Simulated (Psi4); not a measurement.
# CHBr2F (dibromofluoromethane): B3LYP/6-31G(d) (Cartesian functions)

Aim: the vertical ionisation energy of CHBr2F (dibromofluoromethane) at B3LYP/6-31G* (Cartesian functions), from 2 runs. 

Program for the calculation: Psi4 1.11.

## (1) Starting point

CHBr2F: 5 atoms, total charge 0, spin state singlet. SMILES: `FC(Br)Br`. The shape is that of a PBE0-D4/def2-TZVP optimisation.

Bond lengths: F1–C2 1.338 Å, C2–Br3 1.927 Å, C2–Br4 1.927 Å, C2–H5 1.087 Å. Angles: F1–C2–Br3 109.7°, F1–C2–Br4 109.7°, Br3–C2–Br4 112.1°, F1–C2–H5 110.1°, Br3–C2–H5 107.6°, Br4–C2–H5 107.6°.

## (2) Energy and gradient at B3LYP/6-31G(d) (Cartesian functions)

run.py reads:

```python
import psi4

psi4.set_memory(2200000000)
psi4.set_num_threads(1)
psi4.set_output_file('chbr2f.out', False)

mol = psi4.geometry("""
0 1
F     -1.13557422    -0.34929698     2.38746109
C     -0.08575577     0.22807105     0.16153379
Br     3.35031434    -0.97555221     0.07900945
Br    -2.09207800    -1.16841766    -2.53782660
H     -0.03690635     2.26521471    -0.09017773
units bohr
symmetry c1
""")

psi4.set_options({
    'basis': '6-31G*',
    'reference': 'rks',
    'puream': False,
    'e_convergence': 1e-09,
    'd_convergence': 1e-08,
    'scf_type': 'pk',
    'dft_radial_points': 99,
    'dft_spherical_points': 590,
})

e, wfn = psi4.gradient("b3lyp", molecule=mol, return_wfn=True)
psi4.oeprop(wfn, "DIPOLE", "MAYER_INDICES", "LOWDIN_CHARGES")
print('gradient / Eh bohr^-1')
print(e.np.round(6))
print(f'energy = {wfn.energy():.10f} Eh')
```

On the command line:

```console
python run.py
```

chbr2f.out:

```text
[...]
  Running in c1 symmetry.
[...]
  Nuclear repulsion =  483.601909104959361
[...]
  Multiplicity = 1
[...]
  Nalpha       = 43
  Nbeta        = 43
[...]
    Number of basis functions: 102
[...]
   @RKS iter   1: -5285.65151678513303   -2.45088e+00   2.25538e-02 ADIIS/DIIS
[...]
   @RKS iter  11: -5286.29144324567187    0.00000e+00   6.13509e-09 DIIS
[...]
    Orbital Energies [Eh]
    ---------------------
    Doubly Occupied:
       1A   -482.881675     2A   -482.881674     3A    -62.540543
       4A    -62.540543     5A    -56.361757     6A    -56.361752
       7A    -56.357827     8A    -56.357826     9A    -56.357766
      10A    -56.357765    11A    -24.742514    12A    -10.384486
      13A     -8.728048    14A     -8.728047    15A     -6.558852
      16A     -6.558840    17A     -6.545119    18A     -6.545116
      19A     -6.544927    20A     -6.544926    21A     -2.652316
      22A     -2.652297    23A     -2.648424    24A     -2.648392
      25A     -2.648270    26A     -2.648253    27A     -2.637389
      28A     -2.637388    29A     -2.637387    30A     -2.637386
      31A     -1.263776    32A     -0.859855    33A     -0.796582
      34A     -0.675291    35A     -0.564335    36A     -0.515200
[...]
  @RKS Final Energy: -5286.29144324567187
   => Energetics <=
    Nuclear Repulsion Energy =            483.6019091049593612
    One-Electron Energy =               -8318.3247513509049895
    Two-Electron Energy =                2708.3653335797366708
    DFT Exchange-Correlation Energy =    -159.9339345794624023
    Empirical Dispersion Energy =           0.0000000000000000
    VV10 Nonlocal Energy =                  0.0000000000000000
    Total Energy =                      -5286.2914432456718714
[...]
  -Total Gradient:
     Atom            X                  Y                   Z
    ------   -----------------  -----------------  -----------------
       1        0.003411677757     0.002009164472    -0.007243269786
       2        0.001018647922    -0.009009934758    -0.001456851863
       3       -0.012220451848     0.003652207633    -0.000592130010
       4        0.007863018419     0.004363780092     0.009064666496
       5       -0.000065945393    -0.001019292909     0.000213437297
[...]
 Multipole Moments:
 ------------------------------------------------------------------------------------
     Multipole            Electronic (a.u.)      Nuclear  (a.u.)        Total (a.u.)
 ------------------------------------------------------------------------------------
 L = 1.  Multiply by 2.5417464519 to convert [e a0] to [Debye]
 Dipole X            :          1.4759161           -1.4596816            0.0162345
 Dipole Y            :         -2.3569532            2.8311888            0.4742356
 Dipole Z            :         -2.8958591            2.8271275           -0.0687316
 Magnitude           :                                                    0.4794653
[...]
```

On the terminal:

```text
gradient / Eh bohr^-1
[[ 3.412e-03  2.009e-03 -7.243e-03]
 [ 1.019e-03 -9.010e-03 -1.457e-03]
 [-1.222e-02  3.652e-03 -5.920e-04]
 [ 7.863e-03  4.364e-03  9.065e-03]
 [-6.600e-05 -1.019e-03  2.130e-04]]
energy = -5286.2914432457 Eh
```

Wall time 17 s (1 thread of Intel Xeon 6975P-C (Granite Rapids), shared host); peak memory 0.96 GiB.

## (3) The doublet cation

job.in reads:

```
memory 2200 mb

molecule {
  1 2
  F     -0.600920    -0.184840     1.263390
  C     -0.045380     0.120690     0.085480
  Br     1.772910    -0.516240     0.041810
  Br    -1.107080    -0.618300    -1.342960
  H     -0.019530     1.198700    -0.047720
  units angstrom
  symmetry c1
}

set basis 6-31G*
set reference uks
set puream false
set e_convergence 1e-09
set d_convergence 1e-08
set scf_type pk
set dft_radial_points 99
set dft_spherical_points 590
set maxiter 100

e, wfn = gradient('b3lyp', return_wfn=True)
oeprop(wfn, 'MULLIKEN_CHARGES', 'MAYER_INDICES', 'QUADRUPOLE', title='B3LYP')
print_variables()
```

On the command line:

```console
psi4 job.in job.out -n 1
```

job.out:

```text
[...]
  Running in c1 symmetry.
[...]
  Nuclear repulsion =  483.601908920114113
[...]
  Multiplicity = 2
[...]
  Nalpha       = 43
  Nbeta        = 42
[...]
    Number of basis functions: 102
[...]
   @UKS iter   1: -5285.37545182327267   -2.17481e+00   2.17891e-02 DIIS/ADIIS
[...]
   @UKS iter  16: -5285.90540443173450   -3.63798e-12   8.04109e-09 DIIS
[...]
   @S^2 Observed:                7.538448477E-01
[...]
    Orbital Energies [Eh]
    ---------------------
    Alpha Occupied:
       1A   -483.155694     2A   -483.155694     3A    -62.813116
       4A    -62.813116     5A    -56.634495     6A    -56.634490
       7A    -56.632651     8A    -56.632651     9A    -56.629238
      10A    -56.629237    11A    -24.953923    12A    -10.609136
      13A     -9.000667    14A     -9.000666    15A     -6.829848
      16A     -6.829837    17A     -6.823986    18A     -6.823984
      19A     -6.813190    20A     -6.813188    21A     -2.924853
      22A     -2.924816    23A     -2.924320    24A     -2.924312
      25A     -2.916051    26A     -2.916013    27A     -2.911307
      28A     -2.911299    29A     -2.909712    30A     -2.909701
      31A     -1.472316    32A     -1.114150    33A     -1.060256
      34A     -0.901874    35A     -0.774150    36A     -0.743904
[...]
  @UKS Final Energy: -5285.90540443173450
   => Energetics <=
    Nuclear Repulsion Energy =            483.6019089201141128
    One-Electron Energy =               -8296.1841101222198631
    Two-Electron Energy =                2686.3319303321800362
    DFT Exchange-Correlation Energy =    -159.6551335618095209
    Empirical Dispersion Energy =           0.0000000000000000
    VV10 Nonlocal Energy =                  0.0000000000000000
    Total Energy =                      -5285.9054044317344960
[...]
  -Total Gradient:
     Atom            X                  Y                   Z
    ------   -----------------  -----------------  -----------------
       1       -0.003923665963     0.001577682271     0.008044194529
       2        0.016328624684    -0.023491958674    -0.032229939601
       3       -0.005846680722     0.011925500421     0.010998102482
       4       -0.005626013032     0.011933096858     0.011104316194
       5       -0.000925747128    -0.001947852617     0.002070031050
[...]
 Multipole Moments:
 ------------------------------------------------------------------------------------
     Multipole            Electronic (a.u.)      Nuclear  (a.u.)        Total (a.u.)
 ------------------------------------------------------------------------------------
 L = 1.  Multiply by 2.5417464519 to convert [e a0] to [Debye]
 Dipole X            :          1.5566401           -1.4596816            0.0969585
 Dipole Y            :         -2.3228011            2.8311888            0.5083877
 Dipole Z            :         -3.0662428            2.8271275           -0.2391152
 Magnitude           :                                                    0.5701185
 L = 2.  Multiply by 1.3450342976 to convert [e a0^2] to [Debye ang]
 Quadrupole XX       :       -568.3618649          544.8566348          -23.5052301
 Quadrupole XY       :         -3.6831111            3.3185289           -0.3645822
[...]
  Mulliken Charges: (a.u.)
   Center  Symbol    Alpha    Beta     Spin     Total
       1     F     4.58710  4.58154  0.00556 -0.16864
       2     C     2.97594  3.01352 -0.03758  0.01055
       3    BR    17.54196 17.02602  0.51594  0.43201
       4    BR    17.54196 17.02603  0.51593  0.43201
       5     H     0.35304  0.35289  0.00015  0.29406
   Total alpha = 43.00000, Total beta = 42.00000, Total charge =  1.00000
  Mayer Bond Indices:
  Total Bond Index:
[...]
```

Wall time 24 s (1 thread of Intel Xeon 6975P-C (Granite Rapids), shared host); peak memory 0.97 GiB.

## (4) Summary of results

Level: B3LYP/6-31G* (Cartesian functions).

| quantity | value |
| --- | --- |
| singlet CHBr2F: total energy | -5286.29144 Eh |
| singlet CHBr2F: dipole moment | 1.22 D |
| singlet CHBr2F: HOMO energy | -8.00 eV |
| singlet CHBr2F: LUMO energy | -1.48 eV |
| singlet CHBr2F: HOMO–LUMO gap | 6.52 eV |
| singlet CHBr2F: largest force on an atom | 0.657 eV/Å |
| doublet cation: total energy | -5285.90540 Eh |
| doublet cation: HOMO energy (highest over α and β) | -14.70 eV |
| doublet cation: LUMO energy (lowest over α and β) | -13.02 eV |
| doublet cation: ⟨S²⟩ | 0.754 |
| doublet cation: largest force on an atom | 2.216 eV/Å |
| vertical ionisation energy (to the doublet cation) | 10.505 eV |

In words: The vertical ionisation energy comes to 10.50 eV (242 kcal/mol). The largest force (singlet CHBr2F) is 0.66 eV/Å: the shape isn't a stationary point for this species at this level. −ε(HOMO) before ionisation, 8.00 eV, is 2.50 eV below this ionisation energy.
